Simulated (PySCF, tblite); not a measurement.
# C9H8F2O: geometry, infrared bands and NMR shifts

Wanted: the infrared bands and NMR shifts of C9H8F2O (`FC(F)c1cccc2c1COC2`), by calculation.

Programs: tblite 0.8.0 and PySCF 2.14.0, with density-fitted response routines of our own. Each step states its level of theory. These are calculated values for one molecule in the gas phase, unless marked as measured. Atoms are numbered from 0 throughout.

**1. The molecule as given**

20 atoms, charge 0, multiplicity 1; geometry from: force field or distance geometry start.

Bonds of the start (Å): F0–C1 1.37, C1–F2 1.40, C1–C3 1.47, C3–C4 1.37, C4–C5 1.37, C5–C6 1.40, C6–C7 1.37, C7–C8 1.41, C8–C9 1.48, C9–O10 1.42, O10–C11 1.38, C8–C3 1.37, C11–C7 1.48, C1–H12 1.11, C4–H13 1.07, C5–H14 1.08, C6–H15 1.07, C9–H16 1.10, C9–H17 1.10, C11–H18 1.11, C11–H19 1.12.

**2. Geometry optimisation with GFN2-xTB**

What the job is given:

```
{"job": {"kind": "relax", "xc": "GFN2-xTB", "basis": "xTB"}, "charge": 0, "multiplicity": 1}
F     -2.215400    -1.705700    -1.085200
C     -2.321900    -0.940800     0.046400
F     -2.163200    -1.703400     1.206000
C     -1.211800     0.027700     0.033100
C     -1.419800     1.380500     0.128300
C     -0.394800     2.289100     0.105200
C      0.927000     1.844200     0.007700
C      1.134300     0.494300    -0.062600
C      0.078400    -0.434900    -0.052000
C      0.755200    -1.751000    -0.153600
O      1.952500    -1.436600    -0.847900
C      2.370100    -0.304000    -0.173500
H     -3.277000    -0.391800     0.147400
H     -2.425500     1.748700     0.193400
H     -0.573600     3.355700     0.172400
H      1.690300     2.587700     0.017500
H      0.183700    -2.501000    -0.712800
H      1.067300    -2.171600     0.815100
H      3.205800     0.247700    -0.653700
H      2.633200    -0.624300     0.865600
```

On the command line:

```bash
$ OMP_NUM_THREADS=1 python probes_run.py task.json out
```

The driver reads the jobs from task.json and runs them one after another.

Log:

```text
step      E/eV     max force
  0   -1002.97958    1.496
  1   -1003.12320    0.983
  2   -1003.21537    0.668
  3   -1003.29807    0.604
  4   -1003.32955    0.375
  5   -1003.35787    0.465
  6   -1003.38539    0.465
  7   -1003.40874    0.322
  8   -1003.42370    0.336
  9   -1003.43739    0.305
 10   -1003.45288    0.419
 11   -1003.46858    0.334
 12   -1003.48148    0.258
 13   -1003.49262    0.274
 14   -1003.50508    0.334
 15   -1003.51886    0.290
 16   -1003.52971    0.268
 17   -1003.53720    0.205
 18   -1003.54392    0.251
 19   -1003.55073    0.278
 20   -1003.55657    0.219
 21   -1003.56014    0.117
 22   -1003.56199    0.133
 23   -1003.56327    0.157
 24   -1003.56460    0.110
 25   -1003.56616    0.076
 26   -1003.56714    0.084
 27   -1003.56789    0.084
 28   -1003.56855    0.069
 29   -1003.56904    0.049
 30   -1003.56937    0.036
 31   -1003.56956    0.034
 32   -1003.56970    0.025
 33   -1003.56981    0.027
 34   -1003.56991    0.028
 35   -1003.56998    0.017
 36   -1003.57002    0.015
 37   -1003.57005    0.016
 38   -1003.57008    0.015
 39   -1003.57011    0.010
 40   -1003.57014    0.010
```

Along the way: (not every step is listed)

```csv
step,energy from step 0 (eV),largest force (eV/Å)
0,0.0000,1.4962
1,-0.1436,0.9833
2,-0.2358,0.6678
3,-0.3185,0.6043
4,-0.3500,0.3751
5,-0.3783,0.4646
6,-0.4058,0.4645
7,-0.4292,0.3224
8,-0.4441,0.3365
10,-0.4733,0.4186
12,-0.5019,0.2582
14,-0.5255,0.3338
16,-0.5501,0.2679
18,-0.5643,0.2512
20,-0.5770,0.2192
22,-0.5824,0.1326
24,-0.5850,0.1096
26,-0.5876,0.0840
28,-0.5890,0.0691
30,-0.5898,0.0361
32,-0.5901,0.0254
34,-0.5903,0.0281
35,-0.5904,0.0175
36,-0.5904,0.0149
37,-0.5905,0.0164
38,-0.5905,0.0150
39,-0.5905,0.0103
40,-0.5906,0.0101
```

Close pairs (by a distance rule), those that changed most:

```csv
bond,before (Å),after (Å),change (Å)
O10–C11,1.383,1.420,+0.037
C1–F2,1.397,1.361,-0.036
C1–C3,1.473,1.502,+0.028
C7–C11,1.475,1.496,+0.021
C3–C4,1.372,1.392,+0.020
C11–H19,1.119,1.100,-0.018
C7–C8,1.407,1.390,-0.017
C4–C5,1.370,1.385,+0.015
```

The final coordinates are the input of the step that follows.

**3. Vibrational analysis with GFN2-xTB**

What the job is given:

```
{"job": {"kind": "ir", "xc": "GFN2-xTB", "basis": "xTB"}, "charge": 0, "multiplicity": 1}
F     -2.308356    -1.752836    -1.027411
C     -2.316099    -0.956649     0.074692
F     -2.202440    -1.801616     1.135302
C     -1.186669     0.032493     0.048497
C     -1.426331     1.401389     0.133111
C     -0.376728     2.304279     0.130147
C      0.938969     1.868411     0.045733
C      1.174687     0.512274    -0.043564
C      0.126038    -0.400211    -0.044167
C      0.689647    -1.780011    -0.145153
O      2.094687    -1.613490    -0.289555
C      2.458663    -0.250224    -0.134377
H     -3.307030    -0.480655     0.135466
H     -2.442552     1.760112     0.202720
H     -0.584726     3.360913     0.200007
H      1.755988     2.573680     0.048966
H      0.304812    -2.326741    -1.014263
H      0.471956    -2.369494     0.756894
H      3.068320     0.055677    -0.993483
H      3.062013    -0.126623     0.777402
```

Log:

```text
mode    cm-1     km/mol
  1      42.6      0.30
  2      47.1     15.72
  3     104.0      0.33
  4     140.2      3.02
  5     176.8      0.12
  6     213.4      1.45
  7     317.6      9.88
  8     322.7      1.41
  9     403.7      2.80
 10     464.0      0.02
 11     494.3      9.19
 12     554.8      0.65
 13     561.8      3.09
 14     591.4      2.26
 15     662.0     29.22
 16     674.6      0.85
 17     780.6     12.35
 18     797.0     26.53
 19     841.1      0.71
 20     896.0      0.15
 21     920.9      0.11
 22     959.3     13.60
 23     968.4     19.78
 24     985.9      1.08
 25     997.9    187.98
 26     999.8     19.34
 27    1057.7     45.51
 28    1067.4     88.23
 29    1103.8      2.53
 30    1137.8      5.28
 31    1162.8      0.46
 32    1180.0      4.90
 33    1193.9     14.27
 34    1209.7     13.62
 35    1244.7      3.91
 36    1258.2     12.27
 37    1278.4      4.85
 38    1280.3      2.52
 39    1306.3     37.24
 40    1352.7      6.03
 41    1447.2     22.23
 42    1459.9      1.58
 43    1466.6      1.23
 44    1472.5      1.06
 45    1601.4      0.36
 46    1609.0      6.77
 47    2852.3     41.48
 48    2869.7     26.91
 49    2892.0     28.46
 50    2909.8     35.52
 51    2920.6     21.10
 52    3084.2      7.68
 53    3091.5     22.92
 54    3102.4     33.63
```

The strongest bands and the atoms that carry them (share of the mass-weighted mode):

```csv
cm⁻¹,km/mol,atoms
662,29.2,"C1 24 %, C6 18 %, O10 15 %"
998,188.0,"C1 62 %, F2 17 %, F0 14 %"
1058,45.5,"C1 40 %, F0 13 %, F2 11 %"
1067,88.2,"O10 37 %, C11 23 %, C9 21 %"
1306,37.2,"H12 33 %, C1 20 %, C3 13 %"
2852,41.5,"H19 81 %, H18 11 %"
2910,35.5,"H18 82 %, H19 13 %"
3102,33.6,"H14 59 %, H15 25 %"
```

**4. NMR shieldings: PBE0/pcSseg-1**

Same as in step 3 but for these lines:

```diff
@@ -1,2 +1,2 @@
-{"job": {"kind": "ir", "xc": "GFN2-xTB", "basis": "xTB"}, "charge": 0, "multiplicity": 1}
+{"job": {"kind": "nmr", "xc": "PBE0", "basis": "pcSseg-1"}, "charge": 0, "multiplicity": 1}
 F     -2.308356    -1.752836    -1.027411
```

Method: GIAO PBE0/pcSseg-1 NMR shielding, non-relativistic, gas phase.

Log:

```text
coarse grid: 17992 points
cycle   1  E = -621.7043623508  dE =  2.274e+00  |g| = 8.530e-01  |ddm| = 4.631e+00
cycle   2  E = -621.5826148793  dE =  1.217e-01  |g| = 1.232e+00  |ddm| = 1.817e+00
cycle   3  E = -621.8321525427  dE = -2.495e-01  |g| = 9.472e-02  |ddm| = 1.118e+00
cycle   4  E = -621.8333490044  dE = -1.196e-03  |g| = 6.158e-02  |ddm| = 1.769e-01
cycle   5  E = -621.8342853429  dE = -9.363e-04  |g| = 1.588e-02  |ddm| = 8.365e-02
cycle   6  E = -621.8343438301  dE = -5.849e-05  |g| = 5.452e-03  |ddm| = 2.084e-02
cycle   7  E = -621.8343512839  dE = -7.454e-06  |g| = 9.097e-04  |ddm| = 6.451e-03
final grid: 178264 points
cycle   8  E = -621.9295050704  dE = -5.966e-05  |g| = 1.273e-02  |ddm| = 7.365e-02
cycle   9  E = -621.9294765035  dE =  2.857e-05  |g| = 1.829e-02  |ddm| = 2.915e-02
cycle  10  E = -621.9295361873  dE = -5.968e-05  |g| = 1.456e-03  |ddm| = 1.692e-02
cycle  11  E = -621.9295366447  dE = -4.574e-07  |g| = 3.476e-04  |ddm| = 1.753e-03
cycle  12  E = -621.9295366634  dE = -1.868e-08  |g| = 2.050e-04  |ddm| = 4.981e-04
cycle  13  E = -621.9295366739  dE = -1.055e-08  |g| = 3.544e-05  |ddm| = 2.579e-04
cycle  14  E = -621.9295366742  dE = -2.481e-10  |g| = 1.518e-05  |ddm| = 4.971e-05
converged SCF energy = -621.9295366742

GIAO shielding tensors (ppm)
atom      isotropic    diamagn.    paramagn.     s11        s22        s33       span
  0 F      296.895     474.255    -177.360    193.801    329.102    367.783    173.982
  1 C       63.566     233.846    -170.280     54.420     66.431     69.847     15.426
  2 F      293.280     474.443    -181.163    190.681    325.442    363.716    173.034
  3 C       52.300     264.393    -212.094    -31.633     24.283    164.249    195.882
  4 C       55.806     250.795    -194.989    -47.024     42.669    171.773    218.797
  5 C       54.634     254.911    -200.277    -51.713     37.980    177.636    229.349
  6 C       58.092     250.343    -192.251    -42.578     37.185    179.669    222.246
  7 C       37.969     262.735    -224.766    -54.944     23.125    145.726    200.669
  8 C       39.646     258.213    -218.566    -47.604     17.198    149.345    196.949
  9 C      108.963     243.176    -134.213     67.885     99.285    159.717     91.832
 10 O      311.305     396.772     -85.467    200.948    325.473    407.494    206.546
 11 C      108.384     242.732    -134.348     67.266     99.909    157.978     90.712
 12 H       24.880      27.754      -2.874     22.075     23.664     28.900      6.825
 13 H       24.287      32.280      -7.992     20.781     24.150     27.932      7.151
 14 H       24.095      29.967      -5.873     20.458     25.278     26.549      6.091
 15 H       24.062      31.607      -7.545     20.179     24.578     27.428      7.250
 16 H       25.770      28.352      -2.582     19.335     26.731     31.244     11.909
 17 H       25.877      28.409      -2.533     19.485     27.082     31.063     11.577
 18 H       26.123      27.604      -1.481     20.795     25.883     31.691     10.895
 19 H       26.161      27.749      -1.587     20.780     26.009     31.696     10.917
```

Wall time 52 s (1 thread of Arm Neoverse V1, shared host); peak memory 1 GiB.

Shifts follow as δ = σ(reference) − σ, with reference shieldings (ppm) from runs at the same level and on the same kind of geometry: ¹H TMS 31.72, ¹³C TMS 186.9, ¹⁹F CFCl3 170.9, ¹⁷O H2O 336.1. The references are single molecules in the gas phase, so shifts against H2O, NH3 or PH3 are not on the usual liquid scales. Atoms listed in one row are averaged.

```csv
atoms,environment,σ (ppm),δ (ppm),δ scaled to CDCl3
C7,substituted aromatic carbon,38.0,149.0,143.5
C8,substituted aromatic carbon,39.6,147.3,141.8
C3,substituted aromatic carbon,52.3,134.6,129.5
C5,aromatic CH,54.6,132.3,127.2
C4,aromatic CH,55.8,131.1,126.1
C6,aromatic CH,58.1,128.8,123.8
C1,"sp3 CH bonded to 2 F, on an aromatic ring",63.6,123.4,118.5
C11,"sp3 CH2 bonded to O, on an aromatic ring",108.4,78.5,74.7
C9,"sp3 CH2 bonded to O, on an aromatic ring",109.0,78.0,74.2
H15,hydrogen on an aromatic CH,24.06,7.66,7.32
H14,hydrogen on an aromatic CH,24.09,7.62,7.29
H13,hydrogen on an aromatic CH,24.29,7.43,7.11
H12,"hydrogen on an sp3 CH bonded to 2 F, on an aromatic ring",24.88,6.84,6.55
"H16, H17","hydrogen on an sp3 CH2 bonded to O, on an aromatic ring",25.82,5.89,5.66
"H18, H19","hydrogen on an sp3 CH2 bonded to O, on an aromatic ring",26.14,5.57,5.36
"F0, F2",fluorine of a CF2 group,295.1,-124.1,–
O10,ether oxygen,311.3,24.8,–
```


The run also stored atomic charges by several schemes (e):

```csv
atoms,Mulliken,IAO,Hirshfeld,ESP fit
"F0, F2",-0.31,-0.30,-0.10,-0.23
C1,0.61,0.44,0.15,0.36
C3,-0.33,-0.05,-0.03,-0.19
C4,-0.03,-0.15,-0.05,-0.16
C5,-0.07,-0.15,-0.05,-0.13
C6,-0.02,-0.15,-0.04,-0.26
C7,-0.33,-0.01,0.00,0.04
C8,-0.14,0.00,0.00,0.15
C9,0.31,-0.07,0.00,0.10
O10,-0.55,-0.41,-0.16,-0.44
C11,0.29,-0.06,0.00,0.13
```

Mayer bond orders: F0–C1 0.94, C1–F2 0.94, C1–C3 1.05, C3–C4 1.43, C4–C5 1.45, C5–C6 1.43, C6–C7 1.40, C7–C8 1.37, C8–C9 1.06, C9–O10 0.90, O10–C11 0.92, C8–C3 1.26, C11–C7 1.04.

Ring of atoms C3, C4, C5, C6, C7, C8: NICS(0) -8.6, NICS(1) -11.2, NICS(1)zz -27.6 ppm.

Ring of atoms C7, C8, C9, O10, C11: NICS(0) -2.4, NICS(1) -1.6, NICS(1)zz -1.4 ppm.

**5. What came out**

```
                                 quantity                                                            value
strongest single infrared mode (GFN2-xTB)                                             998 cm⁻¹, 188 km/mol
             zero-point energy (GFN2-xTB)                                                    92.3 kcal/mol
   ¹³C shifts against TMS (PBE0/pcSseg-1)  149.0, 147.3, 134.6, 132.3, 131.1, 128.8, 123.4, 78.5, 78.0 ppm
    ¹H shifts against TMS (PBE0/pcSseg-1)                           7.66, 7.62, 7.43, 6.84, 5.89, 5.57 ppm
 ¹⁹F shifts against CFCl3 (PBE0/pcSseg-1)                                                       -124.1 ppm
   ¹⁷O shifts against H2O (PBE0/pcSseg-1)                                                         24.8 ppm
```

What this shows: Over 40 steps the energy fell by 0.591 eV; of the bonded pairs, O10–C11 (with another pair as far) changed most, 1.383 to 1.420 Å. All 54 modes are real, so the xTB geometry is a minimum. Unscaled tight-binding wavenumbers are off by several per cent, some by more. Its intensities can rank the bands wrongly. NICS(1)zz of -28 ppm above the planar ring from C3 marks a diatropic (aromatic) ring current.
